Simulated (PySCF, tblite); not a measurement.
# C₃H₃N₃O: changes of charge

What do calculations give for the changes of charge of C₃H₃N₃O (`C=Nc1ncno1`)?

Programs: tblite 0.8.0 and PySCF 2.14.0, with routines of our own; each step states its level. All values are computed. Atoms count from 0.

### 1 The system as given

10 atoms, charge 0, multiplicity 1; geometry from: start built from the parent or by distance geometry.

### 2 Relaxing the molecule with GFN2-xTB

The job: settings as JSON, then the geometry in Å.

```
{"job": {"kind": "relax", "xc": "GFN2-xTB", "basis": "xTB"}, "charge": 0, "multiplicity": 1}
C     -2.115900     0.203100     0.110400
N     -1.132100     0.534400     0.825500
C      0.102300     0.144900     0.355700
N      1.210600     0.843800     0.416200
C      2.109200     0.018200    -0.179100
N      1.610400    -1.121800    -0.677200
O      0.277800    -1.046200    -0.313400
H     -2.055600    -0.304400    -0.851000
H     -3.137400     0.467600     0.454300
H      3.148400     0.269700    -0.300000
```

On the command line:

```console
OMP_NUM_THREADS=1 python redox_run.py task.json out
```

This one command runs all jobs of the session in turn.

The program printed:

```text
step      E/eV     max force
  0    -563.61642    2.848
  1    -563.73913    0.959
  2    -563.75900    0.443
  3    -563.76635    0.210
  4    -563.77029    0.233
  5    -563.77269    0.206
  6    -563.77601    0.175
  7    -563.77971    0.192
  8    -563.78210    0.189
  9    -563.78397    0.156
 10    -563.78576    0.115
 11    -563.78825    0.152
 12    -563.79172    0.170
 13    -563.79535    0.168
 14    -563.79777    0.132
 15    -563.79940    0.130
 16    -563.80081    0.141
 17    -563.80231    0.120
 18    -563.80396    0.111
 19    -563.80504    0.082
 20    -563.80542    0.039
 21    -563.80555    0.033
 22    -563.80562    0.031
 23    -563.80568    0.019
 24    -563.80572    0.017
 25    -563.80575    0.016
 26    -563.80577    0.019
 27    -563.80581    0.020
 28    -563.80584    0.019
 29    -563.80589    0.022
 30    -563.80595    0.031
 31    -563.80605    0.040
 32    -563.80619    0.044
 33    -563.80638    0.055
 34    -563.80661    0.065
 35    -563.80680    0.050
 36    -563.80690    0.024
 37    -563.80695    0.018
 38    -563.80698    0.017
 39    -563.80700    0.016
 40    -563.80702    0.011
 41    -563.80704    0.010
 42    -563.80705    0.009
```

Along the way: (not every step is listed)

```
step  energy from step 0 (eV)  largest force (eV/Å)
   0                   0.0000                2.8483
   1                  -0.1227                0.9595
   2                  -0.1426                0.4432
   3                  -0.1499                0.2100
   4                  -0.1539                0.2333
   5                  -0.1563                0.2060
   6                  -0.1596                0.1747
   7                  -0.1633                0.1923
   8                  -0.1657                0.1891
  10                  -0.1693                0.1146
  12                  -0.1753                0.1696
  14                  -0.1814                0.1317
  16                  -0.1844                0.1406
  18                  -0.1875                0.1107
  20                  -0.1890                0.0392
  22                  -0.1892                0.0312
  24                  -0.1893                0.0166
  26                  -0.1894                0.0194
  28                  -0.1894                0.0192
  30                  -0.1895                0.0307
  32                  -0.1898                0.0442
  34                  -0.1902                0.0649
  36                  -0.1905                0.0235
  37                  -0.1905                0.0181
  38                  -0.1906                0.0173
  39                  -0.1906                0.0158
  40                  -0.1906                0.0114
  41                  -0.1906                0.0105
  42                  -0.1906                0.0086
```

Distances of close pairs at the start and the end, largest changes first:

| bond | before (Å) | after (Å) | change (Å) |
| --- | --- | --- | --- |
| C4–N5 | 1.340 | 1.299 | -0.042 |
| C0–H8 | 1.110 | 1.080 | -0.030 |
| N1–C2 | 1.377 | 1.351 | -0.026 |
| N5–O6 | 1.383 | 1.358 | -0.026 |
| C2–O6 | 1.377 | 1.352 | -0.025 |
| C2–N3 | 1.312 | 1.304 | -0.007 |
| C4–H9 | 1.076 | 1.070 | -0.006 |
| N3–C4 | 1.358 | 1.353 | -0.005 |

The next job starts from the end point, and lists it.

### 3 Harmonic vibrations with GFN2-xTB

The job: settings as JSON, then the geometry in Å.

```
{"job": {"kind": "ir", "xc": "GFN2-xTB", "basis": "xTB"}, "charge": 0, "multiplicity": 1}
C     -2.190634     0.221817     0.099437
N     -1.113129     0.435779     0.709634
C      0.114089     0.122769     0.240427
N      1.196012     0.844835     0.338151
C      2.145124     0.025046    -0.169698
N      1.697791    -1.137545    -0.537146
O      0.363246    -1.095768    -0.290774
H     -2.260433    -0.150339    -0.923360
H     -3.110142     0.441624     0.622059
H      3.175842     0.301090    -0.247496
```

The program printed:

```text
mode    cm-1     km/mol
  1      79.8     17.22
  2     171.6      9.05
  3     279.0      5.15
  4     442.8      8.76
  5     625.7      6.65
  6     637.3      9.09
  7     685.0      4.82
  8     759.2     36.12
  9     871.9      0.84
 10     944.4      6.62
 11     971.6     20.36
 12     986.2     10.49
 13    1035.5     50.76
 14    1099.0     37.34
 15    1121.4     12.49
 16    1212.7     55.25
 17    1295.4    116.27
 18    1399.4      8.31
 19    1462.4     63.10
 20    1559.5     87.30
 21    1741.6     61.22
 22    2944.4     40.08
 23    3080.0      1.48
 24    3202.4      2.03
ZPE 171.116  H(298)-E 188.662  G(298)-E 93.307 kJ/mol  S 319.82 J/(mol K)
```

The strongest bands and the atoms that carry them (share of the mass-weighted mode):

```
cm⁻¹  km/mol                               atoms
1036    50.8           O6 47 %, N5 31 %, N3 16 %
1099    37.3           H9 52 %, C2 15 %, O6 13 %
1213    55.2  C2 30 %, N3 22 %, N1 15 %, C4 15 %
1295   116.3           N3 36 %, C4 33 %, N5 10 %
1462    63.1           C4 38 %, N5 31 %, C2 16 %
1560    87.3           C2 52 %, N3 22 %, C4 12 %
1742    61.2                    N1 51 %, C0 44 %
2944    40.1                             H7 93 %
```

### 4 Geometry optimisation at PBE0-D3(BJ)/def2-SVP

Settings changed since step 3:

```diff
@@ -1,2 +1,2 @@
-{"job": {"kind": "ir", "xc": "GFN2-xTB", "basis": "xTB"}, "charge": 0, "multiplicity": 1}
+{"job": {"xc": "PBE0", "basis": "def2-SVP", "d3": "d3bj", "grid": 1, "kind": "geom"}, "charge": 0, "multiplicity": 1}
 C     -2.190634     0.221817     0.099437
```

The program printed:

```text
step   0  E = -354.86717184  max force = 0.018369
step   1  E = -354.87018587  max force = 0.004693
step   2  E = -354.87059909  max force = 0.003562
step   3  E = -354.87078596  max force = 0.001734
step   4  E = -354.87082866  max force = 0.000555
step   5  E = -354.87084510  max force = 0.000326
step   6  E = -354.87084865  max force = 0.000506
step   7  E = -354.87084376  max force = 0.000247
step   8  E = -354.87084715  max force = 0.000186
optimisation converged
```

It took 38 s on 1 thread of Arm Neoverse V1, shared host.

The steps of the relaxation:

| step | energy from step 0 (eV) | largest force component (eV/Å) |
| --- | --- | --- |
| 0 | 0.0000 | 0.9446 |
| 1 | -0.0820 | 0.2413 |
| 2 | -0.0933 | 0.1832 |
| 3 | -0.0983 | 0.0892 |
| 4 | -0.0995 | 0.0285 |
| 5 | -0.1000 | 0.0168 |
| 6 | -0.1001 | 0.0260 |
| 7 | -0.0999 | 0.0127 |
| 8 | -0.1000 | 0.0096 |

Distances of close pairs at the start and the end, largest changes first:

```csv
bond,before (Å),after (Å),change (Å)
N1–C2,1.351,1.372,+0.021
C4–H9,1.070,1.090,+0.020
C0–H8,1.080,1.098,+0.017
C0–N1,1.257,1.272,+0.015
C0–H7,1.091,1.103,+0.013
C2–O6,1.352,1.344,-0.009
N5–O6,1.358,1.366,+0.008
C4–N5,1.299,1.306,+0.007
```

The final coordinates are the input of the step that follows.

```csv
at the end point,value
point group (found at 0.08 Å tolerance),C1
"rotational constants (GHz, main isotopes)","8.793, 2.356, 1.861"
dipole moment (D),1.86
```

### 5 Single point (C₃H₃N₃O): PBE0-D3(BJ)/ma-def2-TZVP

Geometry: PBE0-D3(BJ)/def2-SVP.

The job: settings as JSON, then the geometry in Å.

```
{"job": {"kind": "sp", "xc": "PBE0", "basis": "ma-def2-TZVP", "d3": "d3bj", "grid": 2}, "charge": 0, "multiplicity": 1}
C     -2.170251     0.135463     0.006148
N     -1.166465     0.563004     0.659328
C      0.099560     0.205391     0.271368
N      1.213314     0.686282     0.737528
C      2.141333    -0.006286     0.025326
N      1.651717    -0.869952    -0.822755
O      0.301858    -0.734683    -0.667171
H     -2.095642    -0.507980    -0.887098
H     -3.173096     0.422932     0.347652
H      3.217573     0.124219     0.137055
```

The program printed:

```text
coarse grid: 9392 points
cycle   1  E = -355.2269806569  dE =  1.445e+00  |g| = 5.387e-01  |ddm| = 2.709e+00
cycle   2  E = -355.1719576766  dE =  5.502e-02  |g| = 7.747e-01  |ddm| = 1.064e+00
cycle   3  E = -355.2848055526  dE = -1.128e-01  |g| = 7.642e-02  |ddm| = 5.383e-01
cycle   4  E = -355.2856060014  dE = -8.004e-04  |g| = 4.209e-02  |ddm| = 8.323e-02
cycle   5  E = -355.2859918060  dE = -3.858e-04  |g| = 1.320e-02  |ddm| = 3.804e-02
cycle   6  E = -355.2860214853  dE = -2.968e-05  |g| = 5.018e-03  |ddm| = 9.683e-03
cycle   7  E = -355.2860263550  dE = -4.870e-06  |g| = 7.787e-04  |ddm| = 3.341e-03
final grid: 93928 points
cycle   8  E = -355.2727100815  dE = -4.043e-05  |g| = 1.030e-02  |ddm| = 7.399e-02
cycle   9  E = -355.2726695208  dE =  4.056e-05  |g| = 1.821e-02  |ddm| = 1.710e-02
cycle  10  E = -355.2727278532  dE = -5.833e-05  |g| = 2.221e-03  |ddm| = 1.147e-02
cycle  11  E = -355.2727288874  dE = -1.034e-06  |g| = 5.997e-04  |ddm| = 1.737e-03
cycle  12  E = -355.2727289530  dE = -6.562e-08  |g| = 2.376e-04  |ddm| = 5.462e-04
cycle  13  E = -355.2727289644  dE = -1.141e-08  |g| = 6.838e-05  |ddm| = 2.167e-04
cycle  14  E = -355.2727289655  dE = -1.082e-09  |g| = 2.229e-05  |ddm| = 6.422e-05
converged SCF energy = -355.2727289655
```

Run time: 13 s. Hardware: 1 thread of Arm Neoverse V1, shared host; peak memory 0.73 GiB.

### 6 Single point (C3H3N3O+ (doublet)): PBE0-D3(BJ)/ma-def2-TZVP

Geometry: PBE0-D3(BJ)/def2-SVP, that of another charge or spin state.

Settings changed since step 5:

```diff
@@ -1,2 +1,2 @@
-{"job": {"kind": "sp", "xc": "PBE0", "basis": "ma-def2-TZVP", "d3": "d3bj", "grid": 2}, "charge": 0, "multiplicity": 1}
+{"job": {"kind": "sp", "xc": "PBE0", "basis": "ma-def2-TZVP", "d3": "d3bj", "grid": 2}, "charge": 1, "multiplicity": 2}
 C     -2.170251     0.135463     0.006148
```

The program printed:

```text
final grid: 93928 points
cycle   1  E = -354.8963615698  dE = -1.169e-09  |g| = 3.516e-05  |ddm| = 7.436e-05
converged SCF energy = -354.8963615698
```

Run time: 1.8 min. Hardware: 1 thread of Arm Neoverse V1, shared host; peak memory 0.73 GiB.

### 7 Relaxing the molecule with GFN2-xTB

This step treats C₃H₃N₃O+ (doublet), labelled `[CH2]/N=C1\N=CN=[O+]1` (the label fixes atoms and charge, not where charge and spin sit).

The job: settings as JSON, then the geometry in Å.

```
{"job": {"kind": "relax", "xc": "GFN2-xTB", "basis": "xTB"}, "charge": 1, "multiplicity": 2}
C     -2.154000     0.129300     0.000900
N     -1.177200     0.571700     0.636300
C      0.117000     0.197800     0.274600
N      1.210800     0.700900     0.716900
C      2.138100    -0.010100     0.036700
N      1.640700    -0.871700    -0.831500
O      0.302300    -0.728900    -0.678200
H     -2.084200    -0.499000    -0.882100
H     -3.164100     0.416100     0.346400
H      3.208200     0.121500     0.142400
```

The program printed:

```text
step      E/eV     max force
  0    -549.02455    2.838
  1    -549.22048    1.094
  2    -549.25541    0.496
  3    -549.26528    0.281
  4    -549.27554    0.325
  5    -549.28259    0.343
  6    -549.29855    0.407
  7    -549.31458    0.474
  8    -549.32871    0.348
  9    -549.33951    0.382
 10    -549.35109    0.315
 11    -549.36472    0.366
 12    -549.37843    0.269
 13    -549.38759    0.223
 14    -549.39502    0.212
 15    -549.40158    0.210
 16    -549.40717    0.194
 17    -549.41029    0.115
 18    -549.41183    0.143
 19    -549.41277    0.091
 20    -549.41353    0.076
 21    -549.41424    0.072
 22    -549.41478    0.068
 23    -549.41551    0.067
 24    -549.41616    0.078
 25    -549.41691    0.081
 26    -549.41809    0.098
 27    -549.42094    0.212
 28    -549.42655    0.547
 29    -549.43744    0.539
 30    -549.45300    0.738
 31    -549.48277    0.421
 32    -549.49388    0.371
 33    -549.50604    0.384
 34    -549.51722    0.412
 35    -549.53443    0.434
 36    -549.54751    0.305
 37    -549.55889    0.318
 38    -549.56422    0.199
 39    -549.56946    0.341
 40    -549.57588    0.196
 41    -549.58660    0.215
 42    -549.58992    0.229
 43    -549.59251    0.158
 44    -549.59423    0.102
 45    -549.59543    0.096
 46    -549.59626    0.095
 47    -549.59718    0.099
 48    -549.59773    0.087
 49    -549.59815    0.052
 50    -549.59833    0.026
 51    -549.59841    0.016
 52    -549.59843    0.017
 53    -549.59845    0.018
 54    -549.59846    0.016
 55    -549.59848    0.010
```

Along the way: (not every step is listed)

```
step  energy from step 0 (eV)  largest force (eV/Å)
   0                   0.0000                2.8380
   1                  -0.1959                1.0942
   2                  -0.2309                0.4963
   3                  -0.2407                0.2810
   4                  -0.2510                0.3251
   5                  -0.2580                0.3431
   6                  -0.2740                0.4067
   7                  -0.2900                0.4738
   8                  -0.3042                0.3480
  12                  -0.3539                0.2686
  16                  -0.3826                0.1935
  20                  -0.3890                0.0758
  24                  -0.3916                0.0778
  28                  -0.4020                0.5470
  32                  -0.4693                0.3707
  36                  -0.5230                0.3049
  40                  -0.5513                0.1958
  44                  -0.5697                0.1024
  48                  -0.5732                0.0866
  50                  -0.5738                0.0258
  51                  -0.5739                0.0156
  52                  -0.5739                0.0171
  53                  -0.5739                0.0181
  54                  -0.5739                0.0156
  55                  -0.5739                0.0100
```

Close pairs (by a distance rule), those that changed most:

```csv
bond,before (Å),after (Å),change (Å)
N1–C2,1.395,1.285,-0.109
C2–N3,1.283,1.334,+0.052
N5–O6,1.355,1.320,-0.035
N3–C4,1.352,1.328,-0.024
C2–O6,1.342,1.365,+0.023
C0–N1,1.246,1.227,-0.019
C0–H8,1.105,1.093,-0.012
C4–H9,1.083,1.074,-0.010
```

The final coordinates are the input of the step that follows.

### 8 Vibrational analysis with GFN2-xTB

The job: settings as JSON, then the geometry in Å.

```
{"job": {"kind": "ir", "xc": "GFN2-xTB", "basis": "xTB"}, "charge": 1, "multiplicity": 2}
C     -2.342866     0.256949    -0.021097
N     -1.139109     0.041545     0.082598
C      0.134834    -0.103664    -0.008824
N      1.077748     0.790767     0.293372
C      2.215011     0.141106     0.073637
N      2.010096    -1.097994    -0.346422
O      0.704330    -1.280129    -0.400903
H     -2.796615     0.625316    -0.947477
H     -3.016312     0.086775     0.823320
H      3.190549     0.567029     0.214120
```

The program printed:

```text
mode    cm-1     km/mol
  1      68.1     22.15
  2     139.8     12.48
  3     247.4      4.55
  4     310.0      7.84
  5     487.3      2.83
  6     584.2     43.24
  7     601.8      8.48
  8     622.2     16.67
  9     726.3    122.07
 10     866.4      7.57
 11     939.5     49.97
 12     953.3     29.92
 13     974.2      4.39
 14    1036.7     27.92
 15    1054.1     65.26
 16    1159.5    104.31
 17    1257.5     72.54
 18    1303.7     53.97
 19    1345.3     45.66
 20    1442.7     33.91
 21    1968.1     85.51
 22    2886.9    138.31
 23    2915.6    210.04
 24    3164.1    104.38
ZPE 161.823  H(298)-E 180.884  G(298)-E 81.037 kJ/mol  S 334.89 J/(mol K)
```

Which atoms move in the most intense modes:

```csv
cm⁻¹,km/mol,atoms
726,122.1,"O6 42 %, C2 23 %, N5 16 %"
1054,65.3,"O6 39 %, N5 21 %, N3 20 %, H9 15 %"
1160,104.3,"C2 35 %, N3 20 %, N5 19 %, C4 13 %"
1258,72.5,"H8 31 %, H7 29 %, C4 13 %, C2 12 %"
1968,85.5,"N1 62 %, C0 28 %"
2887,138.3,H7 91 %
2916,210.0,H8 91 %
3164,104.4,H9 92 %
```

### 9 Relaxing the molecule at PBE0-D3(BJ)/def2-SVP

This step treats C3H3N3O+ (doublet), labelled `[CH2]/N=C1\N=CN=[O+]1` (the label fixes atoms and charge, not where charge and spin sit).

Settings changed since step 8:

```diff
@@ -1,2 +1,2 @@
-{"job": {"kind": "ir", "xc": "GFN2-xTB", "basis": "xTB"}, "charge": 1, "multiplicity": 2}
+{"job": {"xc": "PBE0", "basis": "def2-SVP", "d3": "d3bj", "grid": 1, "kind": "geom"}, "charge": 1, "multiplicity": 2}
 C     -2.342866     0.256949    -0.021097
```

The program printed:

```text
step   0  E = -354.52942979  max force = 0.031237
step   1  E = -354.53179477  max force = 0.012776
step   2  E = -354.53187537  max force = 0.011297
step   3  E = -354.53252556  max force = 0.006579
step   4  E = -354.53261188  max force = 0.002510
step   5  E = -354.53263636  max force = 0.000719
step   6  E = -354.53263937  max force = 0.000139
optimisation converged
```

Wall time 49 s (1 thread of Arm Neoverse V1, shared host).

Along the way:

```
step  energy from step 0 (eV)  largest force component (eV/Å)
   0                   0.0000                          1.6063
   1                  -0.0644                          0.6570
   2                  -0.0665                          0.5809
   3                  -0.0842                          0.3383
   4                  -0.0866                          0.1291
   5                  -0.0873                          0.0370
   6                  -0.0873                          0.0071
```

Close pairs (by a distance rule), those that changed most:

```
 bond  before (Å)  after (Å)  change (Å)
C4–N5       1.324      1.358      +0.034
C4–H9       1.074      1.093      +0.019
N5–O6       1.320      1.337      +0.017
C0–N1       1.227      1.244      +0.016
C0–H8       1.093      1.105      +0.012
C0–H7       1.095      1.105      +0.010
N3–C4       1.328      1.319      -0.009
C2–O6       1.365      1.356      -0.008
```

The next job starts from the end point, and lists it.

| at the end point | value |
| --- | --- |
| point group (found at 0.08 Å tolerance) | Cs |
| rotational constants (GHz, main isotopes) | 9.543, 2.070, 1.722 |
| ⟨S²⟩ | 0.780 |

### 10 Single point (C₃H₃N₃O): PBE0-D3(BJ)/ma-def2-TZVP

Geometry: PBE0-D3(BJ)/def2-SVP, that of another charge or spin state.

The job: settings as JSON, then the geometry in Å.

```
{"job": {"kind": "sp", "xc": "PBE0", "basis": "ma-def2-TZVP", "d3": "d3bj", "grid": 2}, "charge": 0, "multiplicity": 1}
C     -2.343655     0.302222    -0.192661
N     -1.117816     0.108788    -0.111711
C      0.144636    -0.073150    -0.026645
N      1.079240     0.806752     0.364271
C      2.188420     0.100567     0.259346
N      1.998537    -1.172225    -0.174306
O      0.677991    -1.275905    -0.355559
H     -2.788109     0.679378    -1.131723
H     -2.997691     0.099171     0.674868
H      3.191719     0.467078     0.488953
```

The program printed:

```text
coarse grid: 9392 points
cycle   1  E = -355.1807809800  dE =  1.574e+00  |g| = 5.601e-01  |ddm| = 2.732e+00
cycle   2  E = -355.0924892586  dE =  8.829e-02  |g| = 8.773e-01  |ddm| = 1.157e+00
cycle   3  E = -355.2465301887  dE = -1.540e-01  |g| = 1.344e-01  |ddm| = 6.450e-01
cycle   4  E = -355.2483014640  dE = -1.771e-03  |g| = 9.656e-02  |ddm| = 1.418e-01
cycle   5  E = -355.2502610910  dE = -1.960e-03  |g| = 1.598e-02  |ddm| = 7.157e-02
cycle   6  E = -355.2503062468  dE = -4.516e-05  |g| = 7.566e-03  |ddm| = 1.593e-02
cycle   7  E = -355.2503183038  dE = -1.206e-05  |g| = 1.766e-03  |ddm| = 5.352e-03
cycle   8  E = -355.2503188422  dE = -5.384e-07  |g| = 8.883e-04  |ddm| = 1.609e-03
final grid: 93928 points
cycle   9  E = -355.2377215866  dE = -3.660e-05  |g| = 1.076e-02  |ddm| = 8.149e-02
cycle  10  E = -355.2376757865  dE =  4.580e-05  |g| = 1.908e-02  |ddm| = 1.646e-02
cycle  11  E = -355.2377410937  dE = -6.531e-05  |g| = 2.282e-03  |ddm| = 1.155e-02
cycle  12  E = -355.2377421133  dE = -1.020e-06  |g| = 7.921e-04  |ddm| = 1.969e-03
cycle  13  E = -355.2377422353  dE = -1.220e-07  |g| = 2.199e-04  |ddm| = 6.295e-04
cycle  14  E = -355.2377422454  dE = -1.010e-08  |g| = 6.979e-05  |ddm| = 1.934e-04
cycle  15  E = -355.2377422464  dE = -9.845e-10  |g| = 2.280e-05  |ddm| = 5.094e-05
converged SCF energy = -355.2377422464
```

Wall time 13 s (1 thread of Arm Neoverse V1, shared host); peak memory 0.73 GiB.

### 11 Single point (C₃H₃N₃O+ (doublet), [CH2]N=C1N=CN=[O+]1): PBE0-D3(BJ)/ma-def2-TZVP

Geometry: PBE0-D3(BJ)/def2-SVP.

Settings changed since step 10:

```diff
@@ -1,2 +1,2 @@
-{"job": {"kind": "sp", "xc": "PBE0", "basis": "ma-def2-TZVP", "d3": "d3bj", "grid": 2}, "charge": 0, "multiplicity": 1}
+{"job": {"kind": "sp", "xc": "PBE0", "basis": "ma-def2-TZVP", "d3": "d3bj", "grid": 2}, "charge": 1, "multiplicity": 2}
 C     -2.343655     0.302222    -0.192661
```

The program printed:

```text
final grid: 93928 points
cycle   1  E = -354.8814452756  dE =  1.059e-02  |g| = 3.273e-01  |ddm| = 4.683e-01
cycle   2  E = -354.8058331409  dE =  7.561e-02  |g| = 5.145e-01  |ddm| = 5.439e-01
cycle   3  E = -354.9310731736  dE = -1.252e-01  |g| = 5.948e-02  |ddm| = 3.584e-01
cycle   4  E = -354.9325694443  dE = -1.496e-03  |g| = 2.070e-02  |ddm| = 4.996e-02
cycle   5  E = -354.9327708495  dE = -2.014e-04  |g| = 1.399e-02  |ddm| = 2.215e-02
cycle   6  E = -354.9328921832  dE = -1.213e-04  |g| = 4.188e-03  |ddm| = 1.232e-02
cycle   7  E = -354.9329141279  dE = -2.194e-05  |g| = 3.960e-03  |ddm| = 7.238e-03
cycle   8  E = -354.9329278477  dE = -1.372e-05  |g| = 1.214e-03  |ddm| = 5.995e-03
cycle   9  E = -354.9329289199  dE = -1.072e-06  |g| = 8.228e-04  |ddm| = 1.545e-03
cycle  10  E = -354.9329293749  dE = -4.551e-07  |g| = 3.481e-04  |ddm| = 7.869e-04
cycle  11  E = -354.9329295185  dE = -1.435e-07  |g| = 2.596e-04  |ddm| = 5.663e-04
cycle  12  E = -354.9329295642  dE = -4.574e-08  |g| = 1.542e-04  |ddm| = 2.578e-04
cycle  13  E = -354.9329295913  dE = -2.713e-08  |g| = 7.717e-05  |ddm| = 2.687e-04
cycle  14  E = -354.9329295959  dE = -4.544e-09  |g| = 4.023e-05  |ddm| = 8.610e-05
converged SCF energy = -354.9329295959
```

Wall time 28 s (1 thread of Arm Neoverse V1, shared host); peak memory 0.76 GiB.

[end of part 1 of 2]
